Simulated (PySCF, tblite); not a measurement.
# C7H11BrO: geometry, infrared bands and NMR shifts

Aim: predict the infrared bands and NMR shifts of C7H11BrO (`C=C[C@@H](CCC)C(=O)Br`).

Computed with tblite 0.8.0 and PySCF 2.14.0, with density-fitted response routines of our own, on a single molecule in the gas phase. Atoms count from 0, in the outputs and in this text.

## (1) Starting geometry

20 atoms, charge 0, multiplicity 1; geometry from: force field or distance geometry start.

Bonds of the start (Å): C0–C1 1.33, C1–C2 1.52, C2–C3 1.48, C3–C4 1.50, C4–C5 1.53, C2–C6 1.49, C6–O7 1.20, C6–Br8 1.92, C0–H9 1.10, C0–H10 1.10, C1–H11 1.08, C2–H12 1.12, C3–H13 1.14, C3–H14 1.12, C4–H15 1.13, C4–H16 1.10, C5–H17 1.09, C5–H18 1.12, C5–H19 1.10.

## (2) Relaxing the molecule with GFN2-xTB

The job: settings as JSON, then the geometry in Å.

```
{"job": {"kind": "relax", "xc": "GFN2-xTB", "basis": "xTB"}, "charge": 0, "multiplicity": 1}
C     -2.940200    -0.899900     0.616000
C     -2.060600    -0.417400    -0.261500
C     -0.791500     0.270000     0.225800
C      0.409500    -0.444300    -0.268400
C      1.640900     0.234500     0.257700
C      2.909400    -0.480500    -0.214600
C     -0.851500     1.645200    -0.346400
O     -0.086400     2.128500    -1.136700
Br    -2.284000     2.762200     0.269200
H     -3.834500    -1.388000     0.209700
H     -2.802900    -0.799400     1.702400
H     -2.187000    -0.512700    -1.327100
H     -0.777600     0.300000     1.348300
H      0.386600    -1.535200     0.054100
H      0.376300    -0.453900    -1.386500
H      1.634100     0.306600     1.380600
H      1.721900     1.249600    -0.170600
H      3.814900    -0.016200     0.185900
H      2.829700    -1.526400     0.169400
H      2.887800    -0.412100    -1.310300
```

Command:

```sh
OMP_NUM_THREADS=1 python probes_run.py task.json out
```

This one command runs all jobs of the session in turn.

**Question.** This job is followed by: GFN2-xTB harmonic vibrations, gas phase; GIAO PBE0/pcSseg-1 NMR shielding, non-relativistic, gas phase. What will the session give for the following? strongest single infrared mode (GFN2-xTB); zero-point energy (GFN2-xTB); ¹³C shifts against TMS (PBE0/pcSseg-1); ¹H shifts against TMS (PBE0/pcSseg-1, means over atoms taken as alike); ¹⁷O shifts against H2O (PBE0/pcSseg-1); ⁷⁹Br shifts against HBr (PBE0/pcSseg-1); surface potential, least and greatest.

**Answer**, as computed:

| quantity | value |
| --- | --- |
| strongest single infrared mode (GFN2-xTB) | 1857 cm⁻¹, 448 km/mol |
| zero-point energy (GFN2-xTB) | 101.9 kcal/mol |
| ¹³C shifts against TMS (PBE0/pcSseg-1) | 193.0, 142.3, 132.2, 72.8, 39.3, 25.9, 16.8 ppm |
| ¹H shifts against TMS (PBE0/pcSseg-1, means over atoms taken as alike) | 6.05, 5.83, 5.77, 3.61, 1.95, 1.59, 1.29, 1.27, 1.07 ppm |
| ¹⁷O shifts against H2O (PBE0/pcSseg-1) | 601.8 ppm |
| ⁷⁹Br shifts against HBr (PBE0/pcSseg-1) | 1064 ppm |
| surface potential, least and greatest | -1.15 V and 1.00 V |

**Reading.** Relaxing lowered the energy by 0.420 eV in 115 steps; the close pair that moved most is C6–Br8, from 1.918 to 1.981 Å. All 54 modes are real, so the xTB geometry is a minimum. The strongest single mode, at 1857 cm⁻¹, moves mainly C6 and O7. Unscaled tight-binding wavenumbers are off by several per cent, some by more. Its intensities can rank the bands wrongly. C6 stands next to heavy halogen, whose spin-orbit shielding this run leaves out, so the computed shift lies too far downfield, most of all for carbon beside Br or I. At PBE0/pcSseg-1: The largest span, 2052 ppm, is at Br8, where the paramagnetic term is -1565 ppm. By nearest atom (PBE0/pcSseg-1), the HOMO sits on Br8 30 %; C0, C1 about 18 % each and the LUMO on C6 36 %; O7 23 %. Spin-orbit coupling is left out, which matters for shieldings and couplings at and beside the heavy atoms.

Wall times with 20 atoms in the input: PBE0/pcSseg-1 NMR shielding in PySCF, 1.7 min, on one thread of Arm Neoverse N1. The hosts were shared with other jobs, which can slow a run.
